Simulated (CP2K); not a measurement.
# AM1 run of C2H4BF3 (SMILES FCCB(F)F)

Aim: the vertical singlet–triplet gap of C2H4BF3 at AM1, from 2 runs. 

Program for the calculation: CP2K 2026.2.

4 further runs of the same task are left out: 1 that didn't finish, 3 set aside as unsound or not needed.

### Step 1. The molecule

The species is C2H4BF3 (10 atoms), meant as a singlet with charge 0. As SMILES, `FCCB(F)F`. Geometry: relaxed at GFN2-xTB. This is one conformer, not always the lowest.

Bond lengths: F1–C2 1.373 Å, C2–C3 1.529 Å, C3–B4 1.586 Å, B4–F5 1.315 Å, B4–F6 1.314 Å, C2–H7 1.094 Å, C2–H8 1.095 Å, C3–H9 1.093 Å, C3–H10 1.091 Å. Some angles: F1–C2–C3 110.0°, C2–C3–B4 113.7°, C3–B4–F5 122.9°, C3–B4–F6 122.7°, F5–B4–F6 114.3°, F1–C2–H7 106.6°, F1–C2–H8 106.3°, C3–C2–H7 111.6°, C3–C2–H8 111.6°, C2–C3–H9 107.5°.

### Step 2. Energy and forces at AM1

molecule.xyz reads:

```xyz
10

F     -0.930830    -1.703920     0.233440
C      0.319830    -1.136540     0.235660
C      0.209610     0.371640     0.462400
B     -0.518900     1.141450    -0.717700
F     -0.402260     0.789010    -1.979100
F     -1.250160     2.215440    -0.520930
H      0.770130    -1.366510    -0.734720
H      0.878290    -1.625040     1.040610
H      1.224420     0.762170     0.570230
H     -0.300140     0.552300     1.410100
```

calc.inp reads:

```
&GLOBAL
 PROJECT_NAME calc
 RUN_TYPE ENERGY_FORCE
 PRINT_LEVEL MEDIUM
&END GLOBAL

&FORCE_EVAL
 METHOD QUICKSTEP
 &DFT
  CHARGE 0
  MULTIPLICITY 1
  # Quickstep
  &QS
   METHOD AM1
   EPS_DEFAULT 1.0E-10
   &SE
    &COULOMB
     CUTOFF [angstrom] 50
     RC_RANGE [angstrom] 0
    &END COULOMB
    &EXCHANGE
     CUTOFF [angstrom] 50
     RC_RANGE [angstrom] 0
    &END EXCHANGE
   &END SE
  &END QS
  # no periodic images
  &POISSON
   PERIODIC NONE
   POISSON_SOLVER ANALYTIC
  &END POISSON
  &SCF
   SCF_GUESS ATOMIC
   EPS_SCF 1.0E-07
   MAX_SCF 50
   &OT ON
    MINIMIZER DIIS
    PRECONDITIONER FULL_ALL
   &END OT
   &OUTER_SCF
    EPS_SCF 1.0E-07
    MAX_SCF 5
   &END OUTER_SCF
  &END SCF
  &PRINT
   &MOMENTS
    PERIODIC F
    REFERENCE COM
    MAX_MOMENT 1
   &END MOMENTS
   &MO_CUBES
    NLUMO 5
    NHOMO -1
    WRITE_CUBE F
   &END MO_CUBES
   &HIRSHFELD OFF
   &END HIRSHFELD
  &END PRINT
 &END DFT
 &SUBSYS
  &CELL
   ABC [angstrom] 14.5 15.9 15.4
   PERIODIC NONE
  &END CELL
  &TOPOLOGY
   COORD_FILE_NAME molecule.xyz
   COORD_FILE_FORMAT XYZ
   &CENTER_COORDINATES
   &END CENTER_COORDINATES
  &END TOPOLOGY
 &END SUBSYS
 &PRINT
  &FORCES ON
  &END FORCES
 &END PRINT
&END FORCE_EVAL
```

The run is started by

```sh
OMP_NUM_THREADS=1 cp2k.psmp -i calc.inp > calc.out 2>&1
```

What it wrote:

```text
CP2K| version string:                                       CP2K version 2026.2
[...]
 GLOBAL| Method name                                                        CP2K
[...]
 GLOBAL| Run type                                                   ENERGY_FORCE
[...]
                             - Atoms:                                         10
[...]
                             - Spherical basis functions:                     28
[...]
 Number of electrons:                                                         36
[...]
     1 OT DIIS     0.15E+00    0.0     0.41714819       -59.6359817257 -5.96E+01
[...]
     7 OT DIIS     0.15E+00    0.0     0.00000002       -67.6376976246 -1.25E-12
  *** SCF run converged in     7 steps ***
  Core-core repulsion energy [eV]:                           3073.58823149638783
  Core Hamiltonian energy [eV]:                             -3036.17463706166745
  Two-electron integral energy [eV]:                        -3755.85789534528567
  Electronic energy [eV]:                                   -4914.10358473431006
  Total energy [eV]:                                        -1840.51535323792223
  Atomic reference energy [eV]:                              1830.00666996456721
  Heat of formation [kcal/mol]:                              -242.33601247572059
[...]
 SE_DIPOLE| Moment [Debye]         -2.14035761      -0.01718487      -1.10940033
 SE_DIPOLE| Derivative [a.u.]       0.00000000       0.00000000       0.00000000
 *** WARNING in qs_scf_post_se.F:140 :: Printing of MO cube files not ***
 *** implemented for Semi-Empirical method.                           ***
 ENERGY| Total FORCE_EVAL ( QS ) energy [hartree]            -67.637697624645782
 FORCES| Atomic forces [hartree/bohr]
 FORCES|   Atom     x               y               z               |f|
 FORCES|      1 -2.07144308E-02 -1.20264563E-02  5.39536547E-04   2.39585975E-02
 FORCES|      2 -1.81044999E-02  1.40085752E-02 -4.72941103E-04   2.28962174E-02
 FORCES|      3 -3.23986030E-03 -5.12308822E-03 -1.93482590E-02   2.02755482E-02
 FORCES|      4  9.26754117E-03 -3.91246725E-03  9.66492406E-03   1.39501067E-02
 FORCES|      5 -3.35501939E-03  5.73778943E-03  1.12088032E-02   1.30313334E-02
 FORCES|      6  6.29753762E-03 -1.03218820E-02 -3.86785798E-03   1.26949026E-02
 FORCES|      7  1.38482940E-02 -7.16016050E-04 -1.84840775E-02   2.31073375E-02
 FORCES|      8  1.61493520E-02 -4.38704827E-03  1.55838664E-02   2.28671086E-02
 FORCES|      9  1.35796151E-02  1.07268008E-02 -4.83913605E-03   1.79690690E-02
 FORCES|     10 -1.37285296E-02  6.01379262E-03  1.00151414E-02   1.80261278E-02
 FORCES| Sum    -1.05471187E-15  2.09554596E-15 -1.08246745E-15
 FORCES| Total atomic force                                       2.58369228E-15
[...]
```

Wall time 0.72 s (1 thread of Arm Neoverse V1, shared host).

### Step 3. The triplet

molecule.xyz is that of step 2.

qs.inp reads:

```
&GLOBAL
    PROJECT_NAME qs
    RUN_TYPE ENERGY_FORCE
    PRINT_LEVEL MEDIUM
&END GLOBAL

&FORCE_EVAL
    METHOD QUICKSTEP
    &DFT
        CHARGE 0
        MULTIPLICITY 3
        UNRESTRICTED_KOHN_SHAM T
        &QS
            METHOD AM1
            EPS_DEFAULT 1.0E-10
            &SE
                &COULOMB
                    CUTOFF [angstrom] 50
                    RC_RANGE [angstrom] 0
                &END COULOMB
                &EXCHANGE
                    CUTOFF [angstrom] 50
                    RC_RANGE [angstrom] 0
                &END EXCHANGE
            &END SE
        &END QS
        &POISSON
            PERIODIC NONE
            POISSON_SOLVER ANALYTIC
        &END POISSON
        &SCF
            SCF_GUESS ATOMIC
            EPS_SCF 1.0E-07
            MAX_SCF 40
            &OT ON
                MINIMIZER DIIS
                PRECONDITIONER FULL_ALL
            &END OT
            &OUTER_SCF
                EPS_SCF 1.0E-07
                MAX_SCF 8
            &END OUTER_SCF
        &END SCF
        &PRINT
            &MOMENTS
                PERIODIC F
                REFERENCE COM
                MAX_MOMENT 1
            &END MOMENTS
            &MO_CUBES
                NLUMO 1
                NHOMO -1
                WRITE_CUBE F
            &END MO_CUBES
            &HIRSHFELD OFF
            &END HIRSHFELD
        &END PRINT
    &END DFT
    &SUBSYS
        &CELL
            ABC [angstrom] 14.5 15.9 15.4
            PERIODIC NONE
        &END CELL
        &TOPOLOGY
            COORD_FILE_NAME molecule.xyz
            COORD_FILE_FORMAT XYZ
            &CENTER_COORDINATES
            &END CENTER_COORDINATES
        &END TOPOLOGY
    &END SUBSYS
    &PRINT
        &FORCES ON
        &END FORCES
    &END PRINT
&END FORCE_EVAL
```

The run is started by

```sh
OMP_NUM_THREADS=1 cp2k.psmp -i qs.inp > qs.out 2>&1
```

What it wrote:

```text
CP2K| version string:                                       CP2K version 2026.2
[...]
 GLOBAL| Method name                                                        CP2K
[...]
 GLOBAL| Run type                                                   ENERGY_FORCE
[...]
                             - Atoms:                                         10
[...]
                             - Spherical basis functions:                     28
[...]
 Number of electrons:                                                         19
[...]
     1 OT DIIS     0.15E+00    0.0     0.19924484       -59.7646919379 -5.98E+01
[...]
    15 OT DIIS     0.15E+00    0.0     0.00000009       -67.4364845572 -1.60E-11
  *** SCF run converged in    15 steps ***
  Core-core repulsion energy [eV]:                           3073.58823149638783
  Core Hamiltonian energy [eV]:                             -3025.14818931966374
  Two-electron integral energy [eV]:                        -3766.96021880027865
  Electronic energy [eV]:                                   -4908.62829871980375
  Total energy [eV]:                                        -1835.04006722341501
  Atomic reference energy [eV]:                              1830.00666996456721
  Heat of formation [kcal/mol]:                              -116.07290744104711
[...]
 SE_DIPOLE| Moment [Debye]         -2.32063157       0.31306150      -1.29004711
 SE_DIPOLE| Derivative [a.u.]       0.00000000       0.00000000       0.00000000
 *** WARNING in qs_scf_post_se.F:140 :: Printing of MO cube files not ***
 *** implemented for Semi-Empirical method.                           ***
 ENERGY| Total FORCE_EVAL ( QS ) energy [hartree]            -67.436484557229662
 FORCES| Atomic forces [hartree/bohr]
 FORCES|   Atom     x               y               z               |f|
 FORCES|      1 -1.97121494E-02 -1.39166606E-02  1.67565690E-03   2.41878089E-02
 FORCES|      2 -2.85403413E-02  2.74497752E-02 -1.06778037E-02   4.10128850E-02
 FORCES|      3  7.00876088E-02 -9.09586869E-02  8.92620329E-02   1.45442312E-01
 FORCES|      4 -5.55981773E-02  6.83897675E-02 -9.10729187E-02   1.26738290E-01
 FORCES|      5  6.25627398E-03 -5.74776287E-03  1.80392191E-02   1.99396883E-02
 FORCES|      6  1.04135541E-02 -1.32184271E-02  1.01337779E-02   1.96433800E-02
 FORCES|      7  1.44399981E-02 -1.58999179E-03 -1.85253380E-02   2.35420850E-02
 FORCES|      8  1.79408807E-02 -2.92794133E-03  1.79723883E-02   2.55627616E-02
 FORCES|      9  1.04980200E-02  1.90408180E-02 -1.75572439E-02   2.79466991E-02
 FORCES|     10 -2.57856675E-02  1.34791099E-02  7.50229275E-04   2.91058396E-02
 FORCES| Sum    -3.33066907E-16  1.38777878E-16 -2.77555756E-16
 FORCES| Total atomic force                                       4.55225287E-16
[...]
```

Run time: 1.1 s. Hardware: 1 thread of Arm Neoverse V1, shared host.

### Step 4. Outcome

Level: AM1.

| quantity | value |
| --- | --- |
| singlet: total energy | -67.63770 Eh |
| singlet: dipole moment | 2.41 D |
| singlet: heat of formation at this unrelaxed shape | -242.3 kcal/mol |
| singlet: largest force on an atom | 1.232 eV/Å |
| triplet: total energy | -67.43648 Eh |
| triplet: dipole moment | 2.67 D |
| triplet: heat of formation at this unrelaxed shape | -116.1 kcal/mol |
| triplet: largest force on an atom | 7.479 eV/Å |
| vertical energy of the triplet above the singlet | 5.475 eV |

**Reading.** At this shape the triplet lies 5.48 eV (528 kJ/mol) above the singlet. The largest force (singlet) is 1.23 eV/Å: the shape isn't a stationary point for this species at this level.
